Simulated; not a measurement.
**BeS (CsCl type): maximally localised Wannier functions**

Where do the localised orbitals of BeS (CsCl type) sit, how far are they spread, and how do the settings change that? The runs, in order: PBE, anion s p, 6×6×6; PBE, anion s p, 4×4×4; PBE, anion s p, 8×8×8; PBE, anion p, 6×6×6; PBE, all s p, disentangled, 6×6×6; r2SCAN, anion s p, 6×6×6; r2SCAN, all s p, disentangled, 6×6×6 (level, trial orbitals, Wannier mesh).

Method: plane waves, PAW.

2 further runs of the same task are left out: 2 that didn't finish.

### Step 1. Starting point

Symmetry: Pm-3m, No. 221, cubic system. The conventional cell has a = 2.941 Å, b = 2.941 Å, c = 2.941 Å, α = 90.00°, β = 90.00°, γ = 90.00°. Be (site symmetry m-3m) is surrounded by 8 S at 2.55 Å. S (site symmetry m-3m) is surrounded by 8 Be at 2.55 Å.

Coordinates:

```cif
data_structure
_symmetry_space_group_name_H-M 'P 1'
_symmetry_Int_Tables_number 1
_cell_length_a 2.9414
_cell_length_b 2.9414
_cell_length_c 2.9414
_cell_angle_alpha 90.000
_cell_angle_beta 90.000
_cell_angle_gamma 90.000
_cell_volume 25.45
loop_
_atom_site_label
_atom_site_type_symbol
_atom_site_fract_x
_atom_site_fract_y
_atom_site_fract_z
_atom_site_occupancy
Be1 Be 0.00000 0.00000 0.00000 1
S1 S 0.50000 0.50000 0.50000 1
```

Cell and atoms come from an earlier r2SCAN relaxation.

### Step 2. PBE, anion s p, 6×6×6

File input.yaml:

```yaml
crystal:
  lattice:
    - [2.9413850405, 0.0, 0.0]
    - [0.0, 2.9413850405, 0.0]
    - [0.0, 0.0, 2.9413850405]
  atoms:
    - { symbol: Be, position: [0.0, 0.0, 0.0] }
    - { symbol: S, position: [0.5, 0.5, 0.5] }
kpoints:
  mp_grid: { grid: [6, 6, 6] }
  band_path:
    path:
      - [[0.0, 0.0, 0.0], [-4.190701569998e-52, 0.5, -5.456414574231e-36], [0.5, 0.5, -8.73026331877e-35], [0.0, 0.0, 0.0], [0.5, 0.5, 0.5], [-4.190701569998e-52, 0.5, -5.456414574231e-36]]
      - [[0.5, 0.5, 0.5], [0.5, 0.5, -8.73026331877e-35]]
    npoints: 10
hamiltonian:
  xc: pbe
scf:
  occupations: { method: fermi_dirac, width: 0.02 }
  n_extra_bands: 6
output:
  forces: false
  stress: false
  eigenvalues: true
  wannier:
    kmesh: [6, 6, 6]
    projections: [{ species: S, l: s, shell: 3 }, { species: S, l: p, shell: 3 }]
    minimise: true
    write_hr: true
    conv_tol: 1.0e-08
    max_iter: 3000
  write_density: true
  write_potential: true
  elf: true
  volumetric_format: npy
```

Started as:

```sh
$ dft run input.yaml --threads 4 --pin off --max-ram 3686MiB --backend cpu --events-out ev --progress --plain --runs-dir out
```

Standard output, shortened:

```text
Warning: RAYON_NUM_THREADS=4 ignored (pool sized by the plan → 4); use --threads N
scf.n_extra_bands = 6 over 4 filled bands (N_el = 8.0): the run solves 10 bands
[...]
Pseudopotentials: kind: paw
Pseudopotential: Be, paw, valence charge 2, recommended cutoff 420 eV (normal), Be.paw
Pseudopotential: S, paw, valence charge 6, recommended cutoff 420 eV (normal), S.paw
Functional definition: PBE
[...]
Crystal: 2 atoms, lattice volume = 25.448 Å³
Basis set: ecut = 420 eV, 485 PW (Γ)
Bands: 10, of which v1, the nominal top of the filled ones, is band 4 counted from 1 (3 counted from 0)
Symmetry: 48 space group operations
Space group: Pm-3m (ITA 221), of the structure as read, at distance tolerance 2.9e-5 Å
k-points: 20 of 216
[...]
SCF iter   1: F=—  HF=-993.945160 eV  |F-HF|=—  |Δ(HF+E_count)|=         —  Δρ=4.37e-3  dr2=8.41e-3  ethr=1.77e-3  ⟨swp⟩=7.1  Hψ=1422  notcnv=0
[...]
SCF iter   6: F=-993.942305 eV  HF=-993.942305 eV  |F-HF|=8.61e-11  |Δ(HF+E_count)|=   3.06e-8  Δρ=3.02e-6  dr2=1.57e-9  ethr=1.25e-9  ⟨swp⟩=5.2  Hψ=696  notcnv=0
[...]
NSCF: frozen V_eff on 62 k-points
NSCF: frozen V_eff on 23 k-points
the Wannier pass solved 23 of the 216 points of its mesh, and has the states at the others by symmetry: states obtained by the crystal's operations at points that were solved too leave a residual of 2.30e-13 eV (read by the count's bands and the next), within 4.76e-6 eV
NSCF: frozen V_eff on 23 k-points
the Wannier pass solved 23 of the 216 points of its mesh, and has the states at the others by symmetry: states obtained by the crystal's operations at points that were solved too leave a residual of 3.42e-13 eV (read by the count's bands and the next), within 4.76e-6 eV
SCF converged after 6 iterations
Free energy (F): -993.942305 eV
[...]
E sigma→0 (E₀):  -993.940722 eV
Entropy (-TS):   -0.003166 eV (-1.583 meV/atom)
Fermi energy:    8.705703 eV
[...]
--- Band table (eV; the first three rows and the last of 20) ---
  k-point 0: bands = ["-7.2787", "7.0660", "7.0660", "7.0660", "10.3717", "13.7968", "13.7968", "18.7300", "18.7300", "18.7300"]
[...]
Wannier search: line search 1 of at most 3000: gauge-dependent spread (as the search counts it) 1.9476225 Å², largest recent change 1.3e-1 Å² and fall left 2.9e-4 Å² against conv_tol 1.0e-8 Å², 0 stops escaped
```

Wall time 1.4 s (4 threads of Arm Neoverse N1, shared host); peak memory 0.26 GiB.

wannier.win, as written (k points left out):

```
! dft wannier90 interface
! projections by site (counted from 0) and shell: 1 3S, 1 3P
! states of the run's bands (counted from 1): 1-1, combinations of 2-5
! their least projectability: 0.8884
num_bands = 4
num_wann  = 4
num_iter  = 2000
conv_tol = 1e-8
conv_window = 5
guiding_centres = true
write_hr = true

begin unit_cell_cart
Ang
  2.9413850405  0.0  0.0
  0.0  2.9413850405  0.0
  0.0  0.0  2.9413850405
end unit_cell_cart

begin atoms_frac
Be  0.0  0.0  0.0
S  0.5  0.5  0.5
end atoms_frac

mp_grid = 6 6 6
```

wannier.win names the bands that the functions span: 1, combinations of 2-5 (counted from 1; 4 are filled by count, though the bands overlap). Combinations are drawn from entangled bands, so such a model needn't follow any one band.

The head of wannier.spreads.toml:

```toml
omega_i_ang2 = 5.015864108540413
omega_d_ang2 = 0.0005560360383481933
omega_od_ang2 = 1.125459976808492
omega_total_ang2 = 6.141880121387253
least_projectability = 0.8883772876446806
b_vectors_match_mmn = true
n_iter = 44
converged = true
rejected_fitted_steps = 0
```

The functions (centres in Å, on-site energies from the highest level of the last filled band):

```csv
n,x,y,z,spread (Å²),on-site (eV),nearest atoms,distance (Å)
1,1.172,1.172,1.172,1.489,-7.131,S2,0.52
2,1.384,1.384,1.950,1.551,-6.668,S2,0.49
3,1.950,1.384,1.384,1.551,-6.668,S2,0.49
4,1.384,1.950,1.384,1.551,-6.668,S2,0.49
```

The largest hoppings ⟨m, 0|H|n, R⟩, one of each Hermitian pair (signs follow the phases of the functions):

```csv
m,n,R,distance (Å),t (eV)
1,3,0 0 0,0.83,-2.424
1,2,0 0 0,0.83,-2.424
1,4,0 0 0,0.83,-2.424
2,3,0 0 0,0.80,-2.209
3,4,0 0 0,0.80,-2.209
2,4,0 0 0,0.80,-2.208
3,1,1 0 0,2.18,-1.301
2,1,0 0 1,2.18,-1.301
```

Interpolated bands at the corners of the path, eV from the highest level of the last filled band:

```csv
point,e1,e2,e3,e4
Γ,-16.49,-2.14,-2.14,-2.14
X,-14.69,-9.02,-0.44,-0.44
M,-12.85,-7.25,-7.25,0.53
Γ,-16.49,-2.14,-2.14,-2.14
R,-11.31,-4.88,-4.88,-4.88
X,-14.69,-9.02,-0.44,-0.44
R,-11.31,-4.88,-4.88,-4.88
M,-12.85,-7.25,-7.25,0.53
```

Along the path each interpolated band stays within 0.01, 0.11, 0.15, 0.07 eV of the nearest computed level, from the lowest band up.

Density in a lattice plane of the grid's cell (edges 2.94 and 2.94 Å, at 0.000 of the third edge), which holds Be.

Ten even steps from '0' (0.04 e/Å³) to '9' (0.19 e/Å³):
```
123567776655555667776532
345677776655555667777654
566788877666566677888766
777888877766666777888877
777788887777777778888777
677777788888888888777777
666677788888888888777666
555667788899999888776655
555566788999999988766555
455566788999999988766555
555566788999999988766555
555667788899999888776655
666677788888888888777666
677777788888888888777777
777788887777777778888777
777888877766666777888877
566788877666566677888766
345677776655555667777654
123567776655555667776532
012467776555455567776421
```
Columns run along the first of these edges and rows up along the second, over one cell in 24 and 20 even steps from the bottom left corner. Atoms in the plane (fractional): Be at (0.00, 0.00).

ELF in the same plane.

Ten even steps from '0' (0.00) to '9' (0.34):
```
000024777655455677742000
001246887655555678864210
112468987655555678986421
345789987655555678998754
677899876654445667899877
778888776554445567788887
777777665444444456677777
556665554444344445556665
555555544433333444555555
444555444433333444455544
555555544433333444555555
556665554444344445556665
777777665444444456677777
778888776554445567788887
677899876654445667899877
345789987655555678998754
112468987655555678986421
001246887655555678864210
000024777655455677742000
000024677654445677642000
```
Columns run along the first of these edges and rows up along the second, over one cell in 24 and 20 even steps from the bottom left corner. Atoms in the plane (fractional): Be at (0.00, 0.00).

Both are smooth fields of the valence electrons: close to the nuclei they are not physical.

Outside the cores ELF peaks at 0.86 in the shell around S, 0.8 Å from S.

### Step 3. PBE, anion s p, 4×4×4

input.yaml, as its differences from that of step 2:

```diff
@@ -25,3 +25,3 @@
   wannier:
-    kmesh: [6, 6, 6]
+    kmesh: [4, 4, 4]
     projections: [{ species: S, l: s, shell: 3 }, { species: S, l: p, shell: 3 }]
@@ -31,5 +31 @@
     max_iter: 3000
-  write_density: true
-  write_potential: true
-  elf: true
-  volumetric_format: npy
```

Started as:

```sh
$ dft run input.yaml --threads 4 --pin off --max-ram 3686MiB --backend cpu --events-out ev --progress --plain --runs-dir out
```

Standard output, shortened:

```text
Warning: RAYON_NUM_THREADS=4 ignored (pool sized by the plan → 4); use --threads N
scf.n_extra_bands = 6 over 4 filled bands (N_el = 8.0): the run solves 10 bands
[...]
[... 4 set-up lines as earlier in the session ...]
[...]
Crystal: 2 atoms, lattice volume = 25.448 Å³
Basis set: ecut = 420 eV, 485 PW (Γ)
Bands: 10, of which v1, the nominal top of the filled ones, is band 4 counted from 1 (3 counted from 0)
[... 2 set-up lines as earlier in the session ...]
k-points: 20 of 216
[...]
SCF iter   1: F=—  HF=-993.945160 eV  |F-HF|=—  |Δ(HF+E_count)|=         —  Δρ=4.37e-3  dr2=8.41e-3  ethr=1.77e-3  ⟨swp⟩=7.1  Hψ=1422  notcnv=0
[...]
NSCF: frozen V_eff on 13 k-points
the Wannier pass solved 13 of the 64 points of its mesh, and has the states at the others by symmetry: states obtained by the crystal's operations at points that were solved too leave a residual of 2.21e-13 eV (read by the count's bands and the next), within 4.17e-6 eV
SCF converged after 6 iterations
Free energy (F): -993.942305 eV
[...]
E sigma→0 (E₀):  -993.940722 eV
Entropy (-TS):   -0.003166 eV (-1.583 meV/atom)
Fermi energy:    8.705703 eV
[...]
--- Band table (eV; the first three rows and the last of 20) ---
  k-point 0: bands = ["-7.2787", "7.0660", "7.0660", "7.0660", "10.3717", "13.7968", "13.7968", "18.7300", "18.7300", "18.7300"]
[...]
Wannier search: line search 1 of at most 3000: gauge-dependent spread (as the search counts it) 1.8256615 Å², largest recent change 7.3e-2 Å² and fall left 9.3e-6 Å² against conv_tol 1.0e-8 Å², 0 stops escaped
```

Run time: 1 s. Hardware: 4 threads of Arm Neoverse N1, shared host; peak memory 0.24 GiB.

wannier.win names the bands that the functions span: 1, combinations of 2-5 (counted from 1; 4 are filled by count, though the bands overlap). Combinations are drawn from entangled bands, so such a model needn't follow any one band.

The head of wannier.spreads.toml:

```toml
omega_i_ang2 = 4.32783781648773
omega_d_ang2 = 0.0005427569340058209
omega_od_ang2 = 1.0715374921794345
omega_total_ang2 = 5.39991806560117
least_projectability = 0.8950217776922689
b_vectors_match_mmn = true
n_iter = 35
converged = true
rejected_fitted_steps = 0
```

The functions (centres in Å, on-site energies from the highest level of the last filled band):

```csv
n,x,y,z,spread (Å²),on-site (eV),nearest atoms,distance (Å)
1,1.165,1.165,1.165,1.307,-7.186,S2,0.53
2,1.385,1.385,1.960,1.364,-6.612,S2,0.50
3,1.960,1.385,1.385,1.364,-6.613,S2,0.50
4,1.385,1.960,1.385,1.364,-6.612,S2,0.50
```

Along the path each interpolated band stays within 0.06, 0.28, 0.31, 0.20 eV of the nearest computed level, from the lowest band up.

### Step 4. PBE, anion s p, 8×8×8

input.yaml, as its differences from that of step 3:

```diff
@@ -25,3 +25,3 @@
   wannier:
-    kmesh: [4, 4, 4]
+    kmesh: [8, 8, 8]
     projections: [{ species: S, l: s, shell: 3 }, { species: S, l: p, shell: 3 }]
```

Started as:

```sh
$ dft run input.yaml --threads 4 --pin off --max-ram 3686MiB --backend cpu --events-out ev --progress --plain --runs-dir out
```

Standard output, shortened:

```text
Warning: RAYON_NUM_THREADS=4 ignored (pool sized by the plan → 4); use --threads N
scf.n_extra_bands = 6 over 4 filled bands (N_el = 8.0): the run solves 10 bands
[...]
[... 4 set-up lines as earlier in the session ...]
[...]
Crystal: 2 atoms, lattice volume = 25.448 Å³
Basis set: ecut = 420 eV, 485 PW (Γ)
Bands: 10, of which v1, the nominal top of the filled ones, is band 4 counted from 1 (3 counted from 0)
[... 2 set-up lines as earlier in the session ...]
k-points: 20 of 216
[...]
SCF iter   1: F=—  HF=-993.945160 eV  |F-HF|=—  |Δ(HF+E_count)|=         —  Δρ=4.37e-3  dr2=8.41e-3  ethr=1.77e-3  ⟨swp⟩=7.1  Hψ=1422  notcnv=0
[...]
NSCF: frozen V_eff on 38 k-points
the Wannier pass solved 38 of the 512 points of its mesh, and has the states at the others by symmetry: states obtained by the crystal's operations at points that were solved too leave a residual of 1.79e-13 eV (read by the count's bands and the next), within 5.56e-6 eV
SCF converged after 6 iterations
Free energy (F): -993.942305 eV
[...]
E sigma→0 (E₀):  -993.940722 eV
Entropy (-TS):   -0.003166 eV (-1.583 meV/atom)
Fermi energy:    8.705703 eV
[...]
--- Band table (eV; the first three rows and the last of 20) ---
  k-point 0: bands = ["-7.2787", "7.0660", "7.0660", "7.0660", "10.3717", "13.7968", "13.7968", "18.7300", "18.7300", "18.7300"]
[...]
Wannier search: line search 1 of at most 3000: gauge-dependent spread (as the search counts it) 2.0015274 Å², largest recent change 1.7e-1 Å² and fall left 2.3e-4 Å² against conv_tol 1.0e-8 Å², 0 stops escaped
```

It took 1.9 s on 4 threads of Arm Neoverse N1, shared host; peak memory 0.28 GiB.

wannier.win names the bands that the functions span: 1, combinations of 2-5 (counted from 1; 4 are filled by count, though the bands overlap). Combinations are drawn from entangled bands, so such a model needn't follow any one band.

The head of wannier.spreads.toml:

```toml
omega_i_ang2 = 5.424468273462423
omega_d_ang2 = 0.0005582737710451382
omega_od_ang2 = 1.137308932075925
omega_total_ang2 = 6.562335479309394
least_projectability = 0.8857718858926595
b_vectors_match_mmn = true
n_iter = 45
converged = true
rejected_fitted_steps = 2
```

The functions (centres in Å, on-site energies from the highest level of the last filled band):

```csv
n,x,y,z,spread (Å²),on-site (eV),nearest atoms,distance (Å)
1,1.766,1.766,1.176,1.599,-7.053,S2,0.51
2,1.559,1.559,1.947,1.655,-6.699,S2,0.49
3,0.995,1.559,1.382,1.655,-6.699,S2,0.49
4,1.559,0.995,1.382,1.655,-6.699,S2,0.49
```

Along the path each interpolated band stays within 0.01, 0.05, 0.05, 0.02 eV of the nearest computed level, from the lowest band up.

### Step 5. PBE, anion p, 6×6×6

input.yaml, as its differences from that of step 4:

```diff
@@ -25,4 +25,4 @@
   wannier:
-    kmesh: [8, 8, 8]
-    projections: [{ species: S, l: s, shell: 3 }, { species: S, l: p, shell: 3 }]
+    kmesh: [6, 6, 6]
+    projections: [{ species: S, l: p, shell: 3 }]
     minimise: true
```

Started as:

```sh
$ dft run input.yaml --threads 4 --pin off --max-ram 3686MiB --backend cpu --events-out ev --progress --plain --runs-dir out
```

Standard output, shortened:

```text
Warning: RAYON_NUM_THREADS=4 ignored (pool sized by the plan → 4); use --threads N
scf.n_extra_bands = 6 over 4 filled bands (N_el = 8.0): the run solves 10 bands
[...]
[... 4 set-up lines as earlier in the session ...]
[...]
Crystal: 2 atoms, lattice volume = 25.448 Å³
Basis set: ecut = 420 eV, 485 PW (Γ)
Bands: 10, of which v1, the nominal top of the filled ones, is band 4 counted from 1 (3 counted from 0)
[... 2 set-up lines as earlier in the session ...]
k-points: 20 of 216
[...]
SCF iter   1: F=—  HF=-993.945160 eV  |F-HF|=—  |Δ(HF+E_count)|=         —  Δρ=4.37e-3  dr2=8.41e-3  ethr=1.77e-3  ⟨swp⟩=7.1  Hψ=1422  notcnv=0
[...]
NSCF: frozen V_eff on 23 k-points
the Wannier pass solved 23 of the 216 points of its mesh, and has the states at the others by symmetry: states obtained by the crystal's operations at points that were solved too leave a residual of 2.31e-13 eV (read by the count's bands and the next), within 4.76e-6 eV
SCF converged after 6 iterations
Free energy (F): -993.942305 eV
[...]
E sigma→0 (E₀):  -993.940722 eV
Entropy (-TS):   -0.003166 eV (-1.583 meV/atom)
Fermi energy:    8.705703 eV
[...]
--- Band table (eV; the first three rows and the last of 20) ---
  k-point 0: bands = ["-7.2787", "7.0660", "7.0660", "7.0660", "10.3717", "13.7968", "13.7968", "18.7300", "18.7300", "18.7300"]
[...]
Wannier search: line search 1 of at most 3000: gauge-dependent spread (as the search counts it) 0.0243833 Å², largest recent change 2.9e-4 Å² and fall left 2.9e-8 Å² against conv_tol 1.0e-8 Å², 0 stops escaped
```

Wall time 1.1 s (4 threads of Arm Neoverse N1, shared host); peak memory 0.25 GiB.

wannier.win, as written (k points left out):

```
! dft wannier90 interface
! projections by site (counted from 0) and shell: 1 3P
! states of the run's bands (counted from 1): combinations of 2-5
! their least projectability: 0.6284
num_bands = 3
num_wann  = 3
num_iter  = 2000
conv_tol = 1e-8
conv_window = 5
guiding_centres = true
write_hr = true

begin unit_cell_cart
Ang
  2.9413850405  0.0  0.0
  0.0  2.9413850405  0.0
  0.0  0.0  2.9413850405
end unit_cell_cart

begin atoms_frac
Be  0.0  0.0  0.0
S  0.5  0.5  0.5
end atoms_frac

mp_grid = 6 6 6
```

wannier.win names the bands that the functions span: combinations of 2-5 (counted from 1; 4 are filled by count, though the bands overlap). Combinations are drawn from entangled bands, so such a model needn't follow any one band.

The head of wannier.spreads.toml:

```toml
omega_i_ang2 = 6.270407116538724
omega_d_ang2 = 0.000000000000000000000000008261570708645555
omega_od_ang2 = 0.024383270493259664
omega_total_ang2 = 6.294790387031984
least_projectability = 0.6283602655781148
b_vectors_match_mmn = true
n_iter = 7
converged = true
rejected_fitted_steps = 0
```

The functions (centres in Å, on-site energies from the highest level of the last filled band):

```csv
n,x,y,z,spread (Å²),on-site (eV),nearest atoms,distance (Å)
1,1.471,1.471,1.471,2.098,-4.356,S2,0.00
2,1.471,1.471,1.471,2.098,-4.356,S2,0.00
3,1.471,1.471,1.471,2.098,-4.356,S2,0.00
```

The largest hoppings ⟨m, 0|H|n, R⟩, one of each Hermitian pair (signs follow the phases of the functions):

```csv
m,n,R,distance (Å),t (eV)
2,2,1 0 0,2.94,1.598
3,3,0 1 0,2.94,1.598
1,1,0 0 1,2.94,1.598
1,1,0 1 0,2.94,-0.438
1,1,1 0 0,2.94,-0.438
3,3,0 0 1,2.94,-0.438
2,2,0 0 1,2.94,-0.438
3,3,1 0 0,2.94,-0.438
2,2,0 1 0,2.94,-0.438
2,2,2 0 0,5.88,0.155
3,3,0 2 0,5.88,0.155
1,1,0 0 2,5.88,0.155
3,2,1 -1 0,4.16,-0.057
2,3,1 -1 0,4.16,-0.057
```

Interpolated bands at the corners of the path, eV from the highest level of the last filled band:

```csv
point,e1,e2,e3
Γ,-2.14,-2.14,-2.14
X,-9.02,-0.44,-0.44
M,-7.25,-7.25,0.53
Γ,-2.14,-2.14,-2.14
R,-4.88,-4.88,-4.88
X,-9.02,-0.44,-0.44
R,-4.88,-4.88,-4.88
M,-7.25,-7.25,0.53
```

Along the path each interpolated band stays within 0.12, 0.14, 0.07 eV of the nearest computed level, from the lowest band up.

[end of part 1 of 2]
